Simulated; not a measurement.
# Sr3ReC2: one candidate of a structure search

The task: take a trial cell of Sr3ReC2 to zero force and stress.

Method: DFT PBE, scalar-relativistic, plane waves, PAW.

## (1) The structure to begin with

It takes space group P4mm (No. 99, tetragonal). Conventional cell: a = 4.779 Å, b = 4.779 Å, c = 5.361 Å, α = 90.00°, β = 90.00°, γ = 90.00°. Sr (site symmetry 2mm) has 1 C at 2.06 Å as nearest neighbours. Sr (site symmetry 4mm) has 4 C at 2.68 Å as nearest neighbours. Re (site symmetry 4mm) has 4 C at 2.41 Å as nearest neighbours. Around C (site symmetry 2mm) lie 3 Sr at 2.06 to 2.68 Å and 2 Re at 2.41 Å.

Coordinates:

```cif
data_structure
_symmetry_space_group_name_H-M 'P4mm'
_symmetry_Int_Tables_number 99
_cell_length_a 4.7786
_cell_length_b 4.7786
_cell_length_c 5.3614
_cell_angle_alpha 90.000
_cell_angle_beta 90.000
_cell_angle_gamma 90.000
_cell_volume 122.43
loop_
_atom_site_label
_atom_site_type_symbol
_atom_site_symmetry_multiplicity
_atom_site_Wyckoff_symbol
_atom_site_fract_x
_atom_site_fract_y
_atom_site_fract_z
_atom_site_occupancy
Sr1 Sr 2 c 0.00000 0.50000 0.38145 1
Sr2 Sr 1 a 0.00000 0.00000 0.76973 1
Re1 Re 1 b 0.50000 0.50000 0.93565 1
C1 C 2 c 0.00000 0.50000 0.99651 1
```

The cell is invented: random cell by space group and Wyckoff sites (P4mm, No. 99). Its size is a rough estimate.

## (2) Probe: one point on a coarse mesh

Contents of input.yaml:

```yaml
crystal:
  lattice:
    - [4.77860443, 0.0, 0.0]
    - [0.0, 4.77860443, 0.0]
    - [0.0, 0.0, 5.36137463]
  atoms:
    - { symbol: Sr, position: [0.0, 0.5, 0.38144871] }
    - { symbol: Sr, position: [0.5, 0.0, 0.38144871] }
    - { symbol: Sr, position: [0.0, 0.0, 0.76973499] }
    - { symbol: Re, position: [0.5, 0.5, 0.93564522] }
    - { symbol: C, position: [0.0, 0.5, 0.99650732] }
    - { symbol: C, position: [0.5, 0.0, 0.99650732] }
basis:
  ecutwfc: 420
kpoints:
  mp_grid: { grid: [4, 4, 4] }
hamiltonian:
  xc: pbe
scf:
  occupations: { method: gaussian, width: 0.1 }
  lower_state_search: "off"
output:
  forces: true
  stress: true
  eigenvalues: true
```

Launch:

```
dft run input.yaml --threads 1 --pin off --max-ram 2560MiB --backend cpu --events-out ev --progress --plain --runs-dir out
```

Standard output, shortened:

```text
[...]
SCF converged after 8 iterations
Free energy (F): -21993.766213 eV
[...]
E sigma→0 (E₀):  -21993.755395 eV
Entropy (-TS):   -0.021636 eV (-3.606 meV/atom)
Fermi energy:    10.943759 eV
[...]
--- Forces (eV/Å), atoms counted from 1 ---
  atom   1  Sr     0.00000000     0.00000000     3.93505619
  atom   2  Sr     0.00000000     0.00000000     3.93505619
  atom   3  Sr     0.00000000     0.00000000     3.01569858
  atom   4  Re     0.00000000     0.00000000     1.64416187
  atom   5  C     -0.00000000     0.00000000    -6.26495936
  atom   6  C     -0.00000000    -0.00000000    -6.26495936
[...]
--- Stress (GPa, compression-positive) ---
       -9.089056       0.000000       0.000000
        0.000000      -9.089056      -0.000000
        0.000000      -0.000000      25.888369
  P = ⅓ Tr σ = 2.5701 GPa (25.701 kbar)
--- Band table (eV; the first three rows and the last of 18) ---
[...]
```

Wall time 13 s (1 thread of Intel Xeon at 2.50GHz (Skylake/Cascade Lake), shared host); peak memory 0.36 GiB.

From the probe: pressure 2.6 GPa, largest force 6.26 eV/Å, gap on this mesh none (metal). A guess like this is first relaxed loosely on the coarse mesh.

## (3) Rough relaxation on the coarse mesh

Edit input.yaml of step 2 so:

```diff
@@ -25 +25,6 @@
   eigenvalues: true
+relax:
+  adjacent_minimum: "off"
+  f_tol: 0.04
+  max_steps: 70
+  cell: { stress_tol: 0.4 }
```

Launch:

```
dft run input.yaml --threads 1 --pin off --max-ram 2560MiB --backend cpu --events-out ev --progress --plain --runs-dir out
```

Standard output:

```text
Warning: RAYON_NUM_THREADS=1 ignored (pool sized by the plan → 1); use --threads N
Engine: dft, x86_64-unknown-linux-gnu
Pseudopotentials: kind: paw
Pseudopotential: Sr, paw, valence charge 10, recommended cutoff 420 eV (normal), Sr.paw
Pseudopotential: Re, paw, valence charge 15, recommended cutoff 420 eV (normal), Re.paw
Pseudopotential: C, paw, valence charge 4, recommended cutoff 420 eV (normal), C.paw
Functional definition: PBE
  parameter kappa = 0.804
  parameter beta = 0.06672455060314922
  exchange = pbe_x(kappa = kappa, mu = beta*pi^2/3)
  correlation = pbe_c(beta = beta)
Crystal: 6 atoms, lattice volume = 122.427 Å³
Basis set: ecut = 420 eV, 2329 PW (Γ), exchange–correlation on 64×64×72 points (8 copies of the dense FFT grid, shifted against one another)
Bands: 33, of which v1, the nominal top of the filled ones, is band 27 counted from 1 (26 counted from 0)
Symmetry: 8 space group operations
Space group: P4mm (ITA 99), of the structure as read, at distance tolerance 5.0e-5 Å
k-points: 18 of 64 (time reversal used)
Non-local potential: Sr, projectors of the file, l = 0: 3, l = 1: 2, l = 2: 2
Non-local potential: Re, projectors of the file, l = 0: 3, l = 1: 2, l = 2: 2, l = 3: 1
Non-local potential: C, projectors of the file, l = 0: 2, l = 1: 2, l = 2: 1
PAW form: soft (Blöchl's): semilocal exchange-correlation on the pseudo side does not see the compensation charge
PAW one-centre angular grid: Sr, 110 points (default); XC on 64 Gauss nodes
PAW one-centre angular grid: Re, 590 points (default); XC on 64 Gauss nodes
PAW one-centre angular grid: C, 110 points (default); XC on 64 Gauss nodes
Initial density: superposition of atomic densities (neutral atoms: chi_scale 0, normalization atom), corrected by the library's trained network
Initial wavefunctions: pseudopotential atomic-orbital guess
Functional: x = pbe(κ = 0.804, μ = 0.2195149727645171), c = pbe(β = 0.06672455060314922)
SCF iter   1: F=—  HF=-21993.823051 eV  |F-HF|=—  |Δ(HF+E_count)|=         —  Δρ=1.29e-2  dr2=4.98e-1  ethr=1.77e-3  ⟨swp⟩=9.4  Hψ=3227  notcnv=0
preconditioner: auto → Kerker (q_TF=auto, 2.373 Å⁻¹)  [metal: Δε(μ)=0.005 eV  Ē_g=11.160 eV  σ=0.100 eV  W_gap=0.03  n_scr=28 (ndim 8)  ℏωp=21.0 eV  f_vac=0.000  D(μ)=5.00/eV (n_scr^D=40)]
SCF iter   2: F=—  HF=-21993.785084 eV  |F-HF|=—  |Δ(HF+E_count)|=   3.80e-2  Δρ=6.32e-3  dr2=1.41e-1  ethr=9.40e-4  ⟨swp⟩=1.1  Hψ=741  notcnv=0  defer=1
SCF iter   3: F=—  HF=-21993.767667 eV  |F-HF|=—  |Δ(HF+E_count)|=   1.74e-2  Δρ=1.69e-3  dr2=8.91e-3  ethr=2.65e-4  ⟨swp⟩=1.9  Hψ=641  notcnv=0  defer=1
SCF iter   4: F=—  HF=-21993.766411 eV  |F-HF|=—  |Δ(HF+E_count)|=   1.26e-3  Δρ=7.06e-4  dr2=1.97e-3  ethr=1.68e-5  ⟨swp⟩=2.0  Hψ=740  notcnv=0  defer=1
SCF iter   5: F=—  HF=-21993.766052 eV  |F-HF|=—  |Δ(HF+E_count)|=   3.59e-4  Δρ=1.81e-4  dr2=7.10e-5  ethr=3.72e-6  ⟨swp⟩=2.3  Hψ=765  notcnv=0  defer=1
SCF iter   6: F=—  HF=-21993.766212 eV  |F-HF|=—  |Δ(HF+E_count)|=   1.60e-4  Δρ=4.23e-5  dr2=3.32e-6  ethr=1.34e-7  ⟨swp⟩=2.6  Hψ=948  notcnv=0  defer=14
SCF iter   7: F=—  HF=-21993.766213 eV  |F-HF|=—  |Δ(HF+E_count)|=   4.10e-7  Δρ=1.29e-5  dr2=4.00e-7  ethr=6.27e-9  ⟨swp⟩=2.6  Hψ=969  notcnv=0  defer=14
SCF iter   8: F=-21993.766213 eV  HF=-21993.766213 eV  |F-HF|=1.25e-8  |Δ(HF+E_count)|=   2.01e-8  Δρ=4.17e-6  dr2=3.66e-8  ethr=1.89e-10  ⟨swp⟩=10.4  Hψ=2909  notcnv=0
SCF 1 converged in 8 iterations: F = -21993.766213 eV  dr2 = 3.66e-8
relax step   1: F+E_penalty+E_count = -21993.76621288 eV  Δ(F+E_penalty+E_count) = +0.000e0 eV  max|allowed force component| = 6.265e0 eV/Å  Δτ_max = 0.0000 Å  P = +2.570 GPa  Ω = 122.427 Å³  (8 SCF iters, dr2 threshold 1.00e-7 eV, accepted)
Crystal: 6 atoms, lattice volume = 120.545 Å³
Basis set: ecut = 420 eV, 2355 PW (Γ), exchange–correlation on 64×64×72 points (8 copies of the dense FFT grid, shifted against one another)
Initial density: handed on by an earlier stage of this run
Initial wavefunctions: those handed on with the density
iter 1 solved again at ethr=1.25e-3 eV; its pass at ethr=3.10e-3 eV (dr2=6.64e-1 eV) is discarded
SCF iter   1: F=—  HF=-21996.539398 eV  |F-HF|=—  |Δ(HF+E_count)|=         —  Δρ=2.11e-2  dr2=6.70e-1  ethr=1.25e-3  ⟨swp⟩=1.0  Hψ=3790  notcnv=0
preconditioner: auto → Kerker (q_TF=auto, 2.379 Å⁻¹)  [metal: Δε(μ)=0.014 eV  Ē_g=11.286 eV  σ=0.100 eV  W_gap=0.08  n_scr=28 (ndim 8)  ℏωp=21.1 eV  f_vac=0.000  D(μ)=4.49/eV (n_scr^D=28)]
SCF iter   2: F=—  HF=-21996.424133 eV  |F-HF|=—  |Δ(HF+E_count)|=   1.15e-1  Δρ=1.02e-2  dr2=1.69e-1  ethr=1.25e-3  ⟨swp⟩=1.9  Hψ=624  notcnv=0
SCF iter   3: F=—  HF=-21996.377940 eV  |F-HF|=—  |Δ(HF+E_count)|=   4.62e-2  Δρ=2.07e-3  dr2=9.31e-3  ethr=3.18e-4  ⟨swp⟩=3.1  Hψ=900  notcnv=0
SCF iter   4: F=—  HF=-21996.376201 eV  |F-HF|=—  |Δ(HF+E_count)|=   1.74e-3  Δρ=5.93e-4  dr2=4.88e-4  ethr=1.76e-5  ⟨swp⟩=2.3  Hψ=887  notcnv=0
SCF iter   5: F=—  HF=-21996.376295 eV  |F-HF|=—  |Δ(HF+E_count)|=   9.41e-5  Δρ=1.40e-4  dr2=3.88e-5  ethr=9.21e-7  ⟨swp⟩=2.2  Hψ=898  notcnv=0
SCF iter   6: F=—  HF=-21996.376301 eV  |F-HF|=—  |Δ(HF+E_count)|=   6.08e-6  Δρ=4.28e-5  dr2=4.73e-6  ethr=7.31e-8  ⟨swp⟩=2.2  Hψ=856  notcnv=0
SCF iter   7: F=-21996.376301 eV  HF=-21996.376301 eV  |F-HF|=1.75e-7  |Δ(HF+E_count)|=   4.25e-8  Δρ=1.25e-5  dr2=4.07e-7  ethr=1.13e-9  ⟨swp⟩=8.2  Hψ=3038  notcnv=0
SCF 2 converged in 7 iterations: F = -21996.376301 eV  dr2 = 4.07e-7
relax step   2: F+E_penalty+E_count = -21996.37630076 eV  Δ(F+E_penalty+E_count) = -2.610e0 eV  max|allowed force component| = 2.535e0 eV/Å  Δτ_max = 0.2000 Å  P = +1.030 GPa  Ω = 120.545 Å³  energy of the carried Pulay correction = +1.165e-3 eV  (7 SCF iters, dr2 threshold 6.00e-7 eV, accepted)
Crystal: 6 atoms, lattice volume = 120.141 Å³
Basis set: ecut = 420 eV, 2363 PW (Γ), exchange–correlation on 64×64×72 points (8 copies of the dense FFT grid, shifted against one another)
iter 1 solved again at ethr=4.50e-4 eV; its pass at ethr=3.10e-3 eV (dr2=2.38e-1 eV) is discarded
SCF iter   1: F=—  HF=-21997.266170 eV  |F-HF|=—  |Δ(HF+E_count)|=         —  Δρ=1.24e-2  dr2=2.41e-1  ethr=4.50e-4  ⟨swp⟩=1.0  Hψ=3673  notcnv=0
preconditioner: auto → Kerker (q_TF=auto, 2.380 Å⁻¹)  [metal: Δε(μ)=0.039 eV  Ē_g=11.343 eV  σ=0.100 eV  W_gap=0.22  n_scr=28 (ndim 8)  ℏωp=21.2 eV  f_vac=0.000  D(μ)=3.18/eV (n_scr^D=18)]
SCF iter   2: F=—  HF=-21997.220902 eV  |F-HF|=—  |Δ(HF+E_count)|=   4.53e-2  Δρ=6.97e-3  dr2=8.72e-2  ethr=4.50e-4  ⟨swp⟩=1.0  Hψ=594  notcnv=0
SCF iter   3: F=—  HF=-21997.194711 eV  |F-HF|=—  |Δ(HF+E_count)|=   2.62e-2  Δρ=1.23e-3  dr2=2.85e-3  ethr=1.64e-4  ⟨swp⟩=2.3  Hψ=903  notcnv=0
SCF iter   4: F=—  HF=-21997.194442 eV  |F-HF|=—  |Δ(HF+E_count)|=   2.69e-4  Δρ=3.42e-4  dr2=1.60e-4  ethr=5.38e-6  ⟨swp⟩=2.9  Hψ=1024  notcnv=0
SCF iter   5: F=—  HF=-21997.194403 eV  |F-HF|=—  |Δ(HF+E_count)|=   3.89e-5  Δρ=9.23e-5  dr2=2.46e-5  ethr=3.02e-7  ⟨swp⟩=2.3  Hψ=899  notcnv=0
SCF iter   6: F=—  HF=-21997.194403 eV  |F-HF|=—  |Δ(HF+E_count)|=   2.91e-7  Δρ=2.72e-5  dr2=2.44e-6  ethr=4.63e-8  ⟨swp⟩=2.3  Hψ=895  notcnv=0
SCF iter   7: F=-21997.194403 eV  HF=-21997.194403 eV  |F-HF|=6.45e-8  |Δ(HF+E_count)|=   2.03e-7  Δρ=8.29e-6  dr2=1.63e-7  ethr=1.13e-9  ⟨swp⟩=7.7  Hψ=2865  notcnv=0
SCF 3 converged in 7 iterations: F = -21997.194403 eV  dr2 = 1.63e-7
relax step   3: F+E_penalty+E_count = -21997.19440286 eV  Δ(F+E_penalty+E_count) = -8.181e-1 eV  max|allowed force component| = 1.021e0 eV/Å  Δτ_max = 0.1948 Å  P = +2.099 GPa  Ω = 120.141 Å³  energy of the carried Pulay correction = +1.417e-3 eV  (7 SCF iters, dr2 threshold 6.00e-7 eV, accepted)
[... 11 lines left out ...]
relax step   4: F+E_penalty+E_count = -21997.30890657 eV  Δ(F+E_penalty+E_count) = -1.145e-1 eV  max|allowed force component| = 6.321e-1 eV/Å  Δτ_max = 0.0739 Å  P = +1.729 GPa  Ω = 119.704 Å³  energy of the carried Pulay correction = +1.691e-3 eV  (6 SCF iters, dr2 threshold 6.00e-7 eV, accepted)
[... 12 lines left out ...]
relax step   5: F+E_penalty+E_count = -21997.41055115 eV  Δ(F+E_penalty+E_count) = -1.016e-1 eV  max|allowed force component| = 2.366e-1 eV/Å  Δτ_max = 0.2000 Å  P = +1.983 GPa  Ω = 119.299 Å³  energy of the carried Pulay correction = +1.946e-3 eV  (7 SCF iters, dr2 threshold 6.00e-7 eV, accepted)
[... 12 lines left out ...]
relax step   6: F+E_penalty+E_count = -21997.42808378 eV  Δ(F+E_penalty+E_count) = -1.753e-2 eV  max|allowed force component| = 1.344e-1 eV/Å  Δτ_max = 0.1722 Å  P = -0.594 GPa  Ω = 123.171 Å³  energy of the carried Pulay correction = -4.552e-4 eV  (7 SCF iters, dr2 threshold 6.00e-7 eV, accepted)
[... 11 lines left out ...]
relax step   7: F+E_penalty+E_count = -21997.44259842 eV  Δ(F+E_penalty+E_count) = -1.451e-2 eV  max|allowed force component| = 9.586e-3 eV/Å  Δτ_max = 0.0415 Å  P = -0.421 GPa  Ω = 123.472 Å³  energy of the carried Pulay correction = -6.391e-4 eV  (6 SCF iters, dr2 threshold 6.00e-7 eV, accepted)
[... 11 lines left out ...]
relax step   8: F+E_penalty+E_count = -21997.44935146 eV  Δ(F+E_penalty+E_count) = -6.753e-3 eV  max|allowed force component| = 8.288e-4 eV/Å  Δτ_max = 0.0030 Å  P = +0.025 GPa  Ω = 122.499 Å³  energy of the carried Pulay correction = -4.425e-5 eV  (6 SCF iters, dr2 threshold 6.00e-7 eV, accepted)
Basis set: ecut = 420 eV, 2403 PW (Γ), exchange–correlation on 64×64×80 points (8 copies of the dense FFT grid, shifted against one another)
Initial wavefunctions: pseudopotential atomic-orbital guess (no wavefunctions were taken with the density)
iter 1 solved again at ethr=1.37e-6 eV; its pass at ethr=3.10e-3 eV (dr2=7.24e-4 eV) is discarded
SCF iter   1: F=—  HF=-21997.449771 eV  |F-HF|=—  |Δ(HF+E_count)|=         —  Δρ=6.84e-5  dr2=9.39e-7  ethr=1.37e-6  ⟨swp⟩=3.1  Hψ=4582  notcnv=0
eigensolver tolerance schedule: the retry pair's looser diagonalisation over-reported the residual by 769.35 of it (diagonalisation noise at 0.51 of the residual, at the tolerance the schedule requests for it); recorded, not acted on — ethr = c·dr2/N_el stays at c = 1.0e-1
preconditioner: auto → Kerker (q_TF=auto, 2.373 Å⁻¹)  [metal: Δε(μ)=0.065 eV  Ē_g=11.185 eV  σ=0.100 eV  W_gap=0.35  n_scr=28 (ndim 8)  ℏωp=21.0 eV  f_vac=0.000  D(μ)=3.46/eV (n_scr^D=26)]
SCF iter   2: F=—  HF=-21997.449870 eV  |F-HF|=—  |Δ(HF+E_count)|=   9.87e-5  Δρ=3.63e-5  dr2=2.45e-7  ethr=1.77e-9  ⟨swp⟩=2.4  Hψ=1088  notcnv=0
SCF iter   3: F=—  HF=-21997.449872 eV  |F-HF|=—  |Δ(HF+E_count)|=   1.50e-6  Δρ=2.94e-6  dr2=1.15e-8  ethr=4.62e-10  ⟨swp⟩=2.0  Hψ=899  notcnv=0
iter 4 did not close the SCF: its close was put off for the readings that it lacked (scf_convergence_deferred on its scf_iter line)
SCF iter   4: F=-21997.449872 eV  HF=-21997.449872 eV  |F-HF|=2.26e-9  |Δ(HF+E_count)|=   2.64e-9  Δρ=1.13e-6  dr2=3.37e-9  ethr=2.17e-11  ⟨swp⟩=1.8  Hψ=749  notcnv=0
iter 5 did not close the SCF: its close was put off for the readings that it lacked (scf_convergence_deferred on its scf_iter line)
SCF iter   5: F=-21997.449872 eV  HF=-21997.449872 eV  |F-HF|=1.71e-10  |Δ(HF+E_count)|=  6.33e-10  Δρ=2.96e-7  dr2=2.98e-10  ethr=6.37e-12  ⟨swp⟩=2.1  Hψ=795  notcnv=0
SCF iter   6: F=-21997.449872 eV  HF=-21997.449872 eV  |F-HF|=3.64e-12  |Δ(HF+E_count)|=  2.55e-11  Δρ=6.71e-8  dr2=8.53e-12  ethr=1.00e-12  ⟨swp⟩=3.3  Hψ=1961  notcnv=0
SCF 9 converged in 6 iterations: F = -21997.449872 eV  dr2 = 8.53e-12
relax step   9: F+E_penalty+E_count = -21997.44987159 eV  Δ(F+E_penalty+E_count) = -5.201e-4 eV  max|allowed force component| = 8.390e-4 eV/Å  Δτ_max = 0.0000 Å  P = +0.026 GPa  Ω = 122.499 Å³  stress off target by 5.90e-2 GPa  SCF on the basis re-selected at this cell (its energy is not comparable with the rows above)  (6 SCF iters)
basis re-selected at this cell: Δ(F+E_penalty+E_count) = -5.201e-4 eV, ΔP = +0.000 GPa vs the last step (what re-selecting the basis moved, of the pressure what is left beyond the Pulay correction that the steps carried, after the strain that the cell walked since its last selection, with what the two solves' SCF thresholds leave and, on support functions, any second-order correction that the steps lacked; it is no measure of the basis error at this ecutwfc). The dense FFT grid was sized anew with the basis: this SCF ran on 32×32×40 points, the steps before it on 32×32×36, so part of this shift can come from that change (see relax.cell in the input reference). This SCF's stress stands 5.90e-2 GPa from its target on what of the cell is left free (relax.cell.stress_tol is 4.00e-1 GPa) and its largest allowed force component is 8.39e-4 eV/Å (relax.f_tol is 4.00e-2 eV/Å): within both
SCF converged after 6 iterations
Free energy (F): -21997.449872 eV
Harris-Foulkes:  -21997.449872 eV  (|F-HF|=3.64e-12)
Internal energy: -21997.432548 eV  (E = F + TS)
E sigma→0 (E₀):  -21997.441210 eV
Entropy (-TS):   -0.017323 eV (-2.887 meV/atom)
Fermi energy:    10.898660 eV
--- Per-component energies (eV) ---
  E_band       = -410.268178
  E_kinetic    = 1444.577717
  E_local      = -3399.642493  (includes V_loc(G=0)·N_el)
  E_nonlocal   = 711.312746
  E_hartree    = 1007.176587
  E_xc         = -1017.294574
  E_vxc        = -906.052799  (∫ρ·V_xc dr)
  E_paw        = -16939.063489  (= ΣΔE_a)
  E_vpaw       = -274.816515  (= ΣTr[D̂ρ^β])
  E_aug_tail   = -0.000067  (compensation charges beyond the density's cutoff)
  E_ewald      = -3804.498975
  E_smearing   = -0.017323  (= −TS)
  E_closure    = -0.000000  (closes the sum)
  Σ components = -21997.449872   (vs F -21997.449872, Δ=0.00e0)
--- Forces (eV/Å), atoms counted from 1 ---
  atom   1  Sr    -0.00000000     0.00000000     0.00002403
  atom   2  Sr    -0.00000000    -0.00000000     0.00002403
  atom   3  Sr    -0.00000000     0.00000000    -0.00075292
  atom   4  Re    -0.00000000     0.00000000    -0.00083896
  atom   5  C      0.00000000    -0.00000000     0.00077200
  atom   6  C      0.00000000    -0.00000000     0.00077200
  max |Σ_I F_I| component: 1.75e-7 eV/Å
--- Stress (GPa, compression-positive) ---
        0.008975       0.000000      -0.000000
        0.000000       0.008975       0.000000
       -0.000000       0.000000       0.059022
  P = ⅓ Tr σ = 0.0257 GPa (0.257 kbar)
--- Band table (eV; the first three rows and the last of 18) ---
  k-point 0: bands = ["-69.0123", "-30.8617", "-30.8617", "-30.6731", "-24.5763", "-24.3725", "-22.1215", "-7.1041", "-7.1041", "-6.6289", "-6.2832", "-6.2494", "-6.2494", "-4.5810", "-4.5810", "-4.5348", "0.5904", "1.3342", "8.0107", "9.3467", "9.5820", "9.6327", "9.6327", "9.7214", "9.8075", "9.8075", "10.9482", "12.3305", "12.3305", "12.4182", "12.5526", "12.6527", "13.3786"]
  k-point 1: bands = ["-69.0123", "-30.8617", "-30.8617", "-30.6732", "-24.5755", "-24.3724", "-22.1226", "-7.0992", "-7.0992", "-6.6166", "-6.3028", "-6.2476", "-6.2476", "-4.5984", "-4.5943", "-4.5943", "0.7763", "1.4777", "8.0067", "9.4722", "9.5256", "9.5256", "9.6357", "9.7039", "10.0075", "10.0075", "10.2654", "11.7195", "12.1805", "12.1805", "12.2933", "12.5978", "13.8142"]
  k-point 2: bands = ["-69.0123", "-30.8617", "-30.8617", "-30.6732", "-24.5746", "-24.3723", "-22.1237", "-7.0943", "-7.0943", "-6.6038", "-6.3220", "-6.2457", "-6.2457", "-4.6607", "-4.6077", "-4.6077", "0.9723", "1.6295", "7.8110", "9.4751", "9.4751", "9.6936", "9.6951", "9.9788", "10.0700", "10.1555", "10.1555", "10.4518", "12.0726", "12.0726", "12.1662", "12.6196", "14.0396"]
  k-point 17: bands = ["-69.0123", "-30.8624", "-30.8624", "-30.6729", "-24.4714", "-24.4714", "-22.1171", "-7.3470", "-7.2100", "-6.5375", "-6.5375", "-6.1828", "-6.1162", "-4.7454", "-4.7454", "-4.5491", "3.3969", "3.3969", "5.5459", "7.3186", "7.4024", "7.5231", "7.5231", "9.5914", "9.5992", "11.7263", "11.9707", "11.9707", "12.2519", "12.4927", "12.4927", "13.2318", "13.4036"]
--- Relaxed structure (8 steps of the walk, 8 accepted, 1 SCFs on fresh bases) ---
  F+E_penalty+E_count = -21997.44987159 eV   max|allowed force component| = 8.390e-4 eV/Å   (the final SCF, on the basis selected at the relaxed cell)
  cell:  # Å, volume = 122.4994 Å³
    - [4.712265835226344, 2.6122136309256357e-33, 2.1362961362591948e-17]
    - [2.6122136309256357e-33, 4.712265835226344, 6.69560744423511e-33]
    - [2.3968261183541972e-17, 7.512163940291092e-33, 5.516636656261244]
  atoms:
    - { symbol: Sr, position: [6.272095338868839e-18, 0.49999999999999994, 0.41022198517658076] }
    - { symbol: Sr, position: [0.49999999999999994, 5.5484055975168774e-33, 0.41022198517658076] }
    - { symbol: Sr, position: [3.06396057969903e-17, -2.4316256977011015e-33, 0.9102943662957299] }
    - { symbol: Re, position: [0.49999999999999994, 0.49999999999999994, 0.9101910687376341] }
    - { symbol: C, position: [-1.8817607467408646e-17, 0.49999999999999994, 0.9101814323067371] }
    - { symbol: C, position: [0.49999999999999994, -2.754051204578596e-33, 0.9101814323067371] }
```

Run time: 2 min. Hardware: 1 thread of Intel Xeon at 2.50GHz (Skylake/Cascade Lake), shared host; peak memory 0.39 GiB.

Step by step:

| step | E - E(step 1) (eV/cell) | largest force component (eV/Å) | pressure (GPa) | volume (Å³) |
| --- | --- | --- | --- | --- |
| 1 | 0.0000 | 6.2650 | 2.57 | 122.43 |
| 2 | -2.6101 | 2.5348 | 1.03 | 120.55 |
| 3 | -3.4282 | 1.0208 | 2.10 | 120.14 |
| 4 | -3.5427 | 0.6321 | 1.73 | 119.70 |
| 5 | -3.6443 | 0.2366 | 1.98 | 119.30 |
| 6 | -3.6619 | 0.1344 | -0.59 | 123.17 |
| 7 | -3.6764 | 0.0096 | -0.42 | 123.47 |
| 8 | -3.6831 | 0.0008 | 0.03 | 122.50 |
| 9 | -3.6837 | 0.0008 | 0.03 | 122.50 |

Step 1 is the start. Step 9 repeats the geometry before it on a plane-wave basis chosen anew for that cell, so its energy need not be comparable with the rows above.

|  | before | after | change |
| --- | --- | --- | --- |
| a (Å) | 4.779 | 4.712 | -1.4 % |
| b (Å) | 4.779 | 4.712 | -1.4 % |
| c (Å) | 5.361 | 5.517 | +2.9 % |
| volume (Å³/atom) | 20.40 | 20.42 | +0.1 % |
| shortest distance (Å) | 2.064 | 2.356 | +14.2 % |
| space group (0.01 Å) | P4mm | P4/mmm | changed |

The run keeps the 8 symmetry operations of the start, so it could not have lowered the symmetry.

(Part 1 of 2 ends here.)
